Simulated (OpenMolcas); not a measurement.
# GaH2O (SMILES [O][GaH2]) at UHF/ANO-RCC-MB (DKH4, Cholesky decomposition, population LoProp), part 2 of 2

OpenMolcas 26.06. The steps go on from the part before.

## (3) Energy and one-electron properties at UHF/ANO-RCC-MB (DKH4, Cholesky decomposition, PCM methanol, population LoProp)

The input, test.inp:

```
* GaH2O Hartree-Fock
>>> EXPORT MOLCAS_PRINT=2
&GATEWAY
XBAS
O.ANO-RCC-MB
Ga.ANO-RCC-MB
H.ANO-RCC-MB
End of Basis
ZMAT
O1
Ga2 1 1.794293
H3 2 1.555674 1 114.9213
H4 2 1.555771 3 130.15392 1 -179.99401
End of ZMAT
RF-Input
PCM-Model
Solvent=methanol
End of RF-Input
&SEWARD
High
Relativistic=R04O02
Expert
&SCF
UHF
Spin=2
Iterations=83
Core
PrOrbitals=1
&LOPROP
NoField
```

Command:

```sh
$ export MOLCAS_MEM=1860
$ pymolcas test.inp > test.log
```

Log:

```text
--- Start Module: gateway ---

                                              &GATEWAY

                       available to each process: 1.9 GB of memory, 1 thread

++    Symmetry information:
      ---------------------

                    Character Table for C1

                             E
                    a        1  x, y, xy, Rz, z, xz, Ry, yz, Rx, I
--

++    Basis set information:
      ----------------------

      Basis set label: O.ANO-RCC...2S1P.

      Electronic valence basis set:
      ------------------
      Associated Effective Charge   8.000000 au
      Associated Actual Charge      8.000000 au
      Nuclear Model: Point charge

      Shell  nPrim  nBasis  Cartesian Spherical Contaminant
         s      14       2        X
         p       9       1        X

      Basis set label: GA.ANO-RCC...4S3P1D.

      Electronic valence basis set:
      ------------------
      Associated Effective Charge  31.000000 au
      Associated Actual Charge     31.000000 au
      Nuclear Model: Point charge

      Shell  nPrim  nBasis  Cartesian Spherical Contaminant
         s      20       4        X
         p      17       3        X
         d      11       1                 X

      Basis set label: H.ANO-RCC...1S.

      Electronic valence basis set:
      ------------------
      Associated Effective Charge   1.000000 au
      Associated Actual Charge      1.000000 au
      Nuclear Model: Point charge

      Shell  nPrim  nBasis  Cartesian Spherical Contaminant
         s       8       1        X
--

++    Molecular structure info:
      -------------------------

                    ************************************************
                    **** Cartesian Coordinates / bohr, angstrom ****
                    ************************************************

     Center  Label                x              y              z                     x              y              z
        1      O1               0.000000       0.000000       0.000000              0.000000       0.000000       0.000000
        2      GA2              0.000000       0.000000       3.390722              0.000000       0.000000       1.794293
        3      H3               2.666066       0.000000       4.629474              1.410821       0.000000       2.449812
        4      H4              -2.666157       0.000235       4.629713             -1.410869       0.000124       2.449939

                    ***************************************
                    *    InterNuclear Distances / bohr    *
                    ***************************************

               1 O1            2 GA2           3 H3            4 H4
    1 O1       0.000000
    2 GA2      3.390722        0.000000
    3 H3       5.342278        2.939798        0.000000
    4 H4       5.342531        2.939981        5.332222        0.000000

                    *******************************************
                    *    InterNuclear Distances / angstrom    *
                    *******************************************

               1 O1            2 GA2           3 H3            4 H4
    1 O1       0.000000
    2 GA2      1.794293        0.000000
    3 H3       2.827012        1.555674        0.000000
    4 H4       2.827145        1.555771        2.821691        0.000000

                    **************************************
                    *    Valence Bond Angles / degree    *
                    **************************************
                          Atom centers                 Phi
                      3 H3       2 GA2      4 H4       130.15
--

            Nuclear Potential Energy             97.41243068 au

--- Stop Module: gateway /rc=_RC_ALL_IS_WELL_ ---

--- Start Module: seward ---

                                              &SEWARD

                       available to each process: 1.9 GB of memory, 1 thread

 ###############################################################################
 ###    WARNING:  EXPERT option is ON!                                       ###
 ###############################################################################
               SEWARD will generate:
                  Multipole Moment integrals up to order  2
                  Kinetic Energy integrals
                  Nuclear Attraction integrals (point charge)
                  One-Electron Hamiltonian integrals
                  Velocity integrals
                  Relativistic Douglas-Kroll-Hess integrals:
                    - Parametrization         : OPT
                    - DKH order of Hamiltonian: 4
                    - DKH order of Properties : 2
                         - multipole moment operators
                         - electric potential operators
                         - contact operators
                  Reaction Field integrals (PCM)
                  Orbital angular momentum around ( -0.0000   0.0000   2.7956 )
                  Velocity quadrupole around ( -0.0000   0.0000   2.7956 )
                  Atomic mean-field integrals
                  Cholesky decomposed two-electron repulsion integrals
                   - CD Threshold:   1.00E-08

                   Integrals are discarded if absolute value <: 1.00E-40
                   Integral cutoff threshold is set to       <: 1.00E-40

            Nuclear Potential Energy             97.41243068 au

      Basis set specifications :
      Symmetry species         a
      Basis functions           25

--- Stop Module: seward /rc=_RC_ALL_IS_WELL_ ---
--- Module seward spent 3 seconds ---

--- Start Module: scf ---

                                                &SCF

[... 16 lines left out ...]
      Nuclear repulsion energy =   97.41243068
[... 50 lines left out ...]
++ Convergence information
                               UHF SCF        iterations: Energy and convergence statistics
[... 27 lines left out ...]
       Convergence after  15 Iterations
[... 3 lines left out ...]
 *                                             SCF/KS-DFT Program, Final results                                             *
 *                                                       Final Results                                                       *
[... 145 lines left out ...]
      Title: Natural orbitals
[... 30 lines left out ...]
      Dipole Moment (debye):
[... 11 lines left out ...]
--- Stop Module: scf /rc=_RC_ALL_IS_WELL_ ---
--- Module scf spent 3 seconds ---

--- Start Module: loprop ---

                                              &LOPROP

                       available to each process: 1.9 GB of memory, 1 thread

  No dynamic properties will be computed.

  Expansion centers of the domains are for the
   atomic domains: the atom center
   bond domains  : the center of the bond

 Multipole moments will be processed up to order  2

 **********************************************************************************
 *                            The Localized properties                            *
 **********************************************************************************

 ====================
 ATOMIC DOMAIN: O1
 ====================
 Domain center:  :  0.00000000  0.00000000  0.00000000 / bohr
 Expansion center:  0.00000000  0.00000000  0.00000000 / bohr
 Total charge    : -0.38836051

 Electronic multipole moments:
Electronic Charge
 -8.38836051

Electronic Dipole
 -0.00002521 -0.00000091  0.36411117
... with nuclear contribution
 -0.00002521 -0.00000091  0.36411117

Electronic Quadrupole
 -3.52216391  0.00036109  0.00002903 -4.22619793 -0.00000426 -5.01408728
... with nuclear contribution
 -3.52216391  0.00036109  0.00002903 -4.22619793 -0.00000426 -5.01408728

Dipole magnitude:  0.36411117

 =========================
 BOND DOMAIN: GA2   ,O1
 =========================
 Domain center:  :  0.00000000  0.00000000  1.69536118 / bohr
 Expansion center:  0.00000000  0.00000000  1.69536118 / bohr
 Total charge    :  0.00000000

 Electronic multipole moments:
Electronic Charge
  0.00000000

Electronic Dipole
  0.00002222 -0.00000002  0.29374445

Electronic Quadrupole
  0.32574531  0.00000390 -0.00000735  0.33212432 -0.00000692  3.12424064

Dipole magnitude:  0.29374445

 ====================
 ATOMIC DOMAIN: GA2
 ====================
 Domain center:  :  0.00000000  0.00000000  3.39072236 / bohr
 Expansion center:  0.00000000  0.00000000  3.39072236 / bohr
 Total charge    :  0.51650324

 Electronic multipole moments:
Electronic Charge
-30.48349676

Electronic Dipole
  0.00001693 -0.00002208 -0.27983454
... with nuclear contribution
  0.00001693 -0.00002208 -0.27983454

Electronic Quadrupole
-12.64987752 -0.00003045 -0.00006137-11.31695065 -0.00006152-11.86919156
... with nuclear contribution
-12.64987752 -0.00003045 -0.00006137-11.31695065 -0.00006152-11.86919156

Dipole magnitude:  0.27983454

 =========================
 BOND DOMAIN: H3    ,GA2
 =========================
 Domain center:  :  1.33303284  0.00000000  4.01009804 / bohr
 Expansion center:  1.33303284  0.00000000  4.01009804 / bohr
 Total charge    :  0.00000000

 Electronic multipole moments:
Electronic Charge
  0.00000000

Electronic Dipole
 -0.62985869 -0.00001793 -0.32342855

Electronic Quadrupole
  1.64675436  0.00002353  0.77119432  0.11856228  0.00000602  0.40171726

Dipole magnitude:  0.70804519

 ====================
 ATOMIC DOMAIN: H3
 ====================
 Domain center:  :  2.66606567  0.00000000  4.62947373 / bohr
 Expansion center:  2.66606567  0.00000000  4.62947373 / bohr
 Total charge    : -0.06404919

 Electronic multipole moments:
Electronic Charge
 -1.06404919

Electronic Dipole
 -0.05094402 -0.00000045 -0.02403552
... with nuclear contribution
 -0.05094402 -0.00000045 -0.02403552

Electronic Quadrupole
 -1.40958694 -0.00000115 -0.39041364 -0.65316086  0.00000362 -0.84594149
... with nuclear contribution
 -1.40958694 -0.00000115 -0.39041364 -0.65316086  0.00000362 -0.84594149

Dipole magnitude:  0.05632939

 =========================
 BOND DOMAIN: H4    ,GA2
 =========================
 Domain center:  : -1.33307833  0.00011746  4.01021763 / bohr
 Expansion center: -1.33307833  0.00011746  4.01021763 / bohr
 Total charge    :  0.00000000

 Electronic multipole moments:
Electronic Charge
  0.00000000

Electronic Dipole
  0.62984225 -0.00004949 -0.32345274

Electronic Quadrupole
  1.64668427 -0.00013450 -0.77130708  0.11849779  0.00006731  0.40177164

Dipole magnitude:  0.70804162

 ====================
 ATOMIC DOMAIN: H4
 ====================
 Domain center:  : -2.66615665  0.00023492  4.62971289 / bohr
 Expansion center: -2.66615665  0.00023492  4.62971289 / bohr
 Total charge    : -0.06409354

 Electronic multipole moments:
Electronic Charge
 -1.06409354

Electronic Dipole
  0.05094873 -0.00000344 -0.02404147
... with nuclear contribution
  0.05094873 -0.00000344 -0.02404147

Electronic Quadrupole
 -1.40957535  0.00007816  0.39044115 -0.65320941 -0.00004264 -0.84603678
... with nuclear contribution
 -1.40957535  0.00007816  0.39044115 -0.65320941 -0.00004264 -0.84603678

Dipole magnitude:  0.05633618

 **********************************************************************************
 *                        The Molecular Multipole Moments                         *
 **********************************************************************************
 Expansion center: -0.00000222  0.00000573  2.78955073 / bohr

l=0

xyz    Nuclear        Electronic     Molecular

000     41.00000000    -41.00000000     -0.00000000

l=1

xyz    Nuclear        Electronic     Molecular

100     -0.00000000      0.00012626      0.00012626
010     -0.00000000     -0.00010938     -0.00010938
001      0.00000000      0.84113314      0.84113314

l=2

xyz    Nuclear        Electronic     Molecular

200     14.21629746    -34.40099238    -20.18469493
110     -0.00062633      0.00110308      0.00047674
101     -0.00080505      0.00114842      0.00034337
020      0.00000005    -16.28033453    -16.28033447
011      0.00043229     -0.00064703     -0.00021474
002     80.22788680   -102.91146768    -22.68358088

 **********************************************************************************
 *       Errors introduced by zeroing multipole moments greater than l =  1       *
 **********************************************************************************

l=2

  m     Original       New            Error            Percent

 -2      0.00047674      0.00017615      0.00030059     63.05
 -1     -0.00021474     -0.00017634     -0.00003839     17.88
  0     -2.56982426     -3.25031789      0.68049363     26.48
  1      0.00034337      0.00046830     -0.00012494     36.39
  2     -1.95218023     -2.40633757      0.45415735     23.26

Root mean square =       0.36587719

 **********************************************************************************
 *       Errors introduced by zeroing multipole moments greater than l =  0       *
 **********************************************************************************

l=1

  m     Original       New            Error            Percent

 -1     -0.00010938     -0.00001506     -0.00009432     86.23
  0      0.84113314      1.15807034     -0.31693719     37.68
  1      0.00012626      0.00012406      0.00000220      1.74

Root mean square =       0.18298378

l=2

  m     Original       New            Error            Percent

 -2      0.00047674      0.00004014      0.00043660     91.58
 -1     -0.00021474     -0.00003434     -0.00018039     84.01
  0     -2.56982426     -1.62456364     -0.94526062     36.78
  1      0.00034337      0.00027170      0.00007167     20.87
  2     -1.95218023     -0.45542881     -1.49675141     76.67

Root mean square =       0.79167956
--- Stop Module: loprop /rc=_RC_ALL_IS_WELL_ ---

.##################.
.# Happy landing! #.
.##################.

    Timing: Wall=8.09 User=7.07 System=1.01
```

Wall time 8.4 s (1 thread of Arm Neoverse V1, shared host); peak memory 0.22 GiB.

Atomic charges (e):

```tsv
atom	Mulliken	program's own
O1	-0.536	-0.388
Ga2	+0.712	+0.516
H3	-0.088	-0.064
H4	-0.088	-0.064
```

## (4) Outcome

The summary covers parts 1 to 2.

Level: UHF/ANO-RCC-MB (DKH4, Cholesky decomposition, population LoProp).

| quantity | value |
| --- | --- |
| gas phase: total energy | -2018.22210 Eh |
| gas phase: dipole moment | 1.89 D |
| gas phase: HOMO energy (highest over α and β) | -12.33 eV |
| gas phase: LUMO energy (lowest over α and β) | 1.12 eV |
| gas phase: ⟨S²⟩ | 0.761 |
| PCM, methanol: total energy | -2018.22779 Eh |
| PCM, methanol: dipole moment | 2.14 D |
| PCM, methanol: HOMO energy (highest over α and β) | -12.39 eV |
| PCM, methanol: LUMO energy (lowest over α and β) | 1.51 eV |
| PCM, methanol: ⟨S²⟩ | 0.759 |
| energy change from gas to solvent at fixed shape | -0.155 eV |

In words: The solvent model (PCM, methanol) lowers the energy by 0.16 eV (−15.0 kJ/mol) at the same shape. It holds the electrostatic part alone, without cavity or dispersion terms. Mulliken charges (gas phase) run from -0.51 on O1 to +0.68 on Ga2; they depend strongly on the basis. Mulliken charges (PCM, methanol) run from -0.54 on O1 to +0.71 on Ga2.
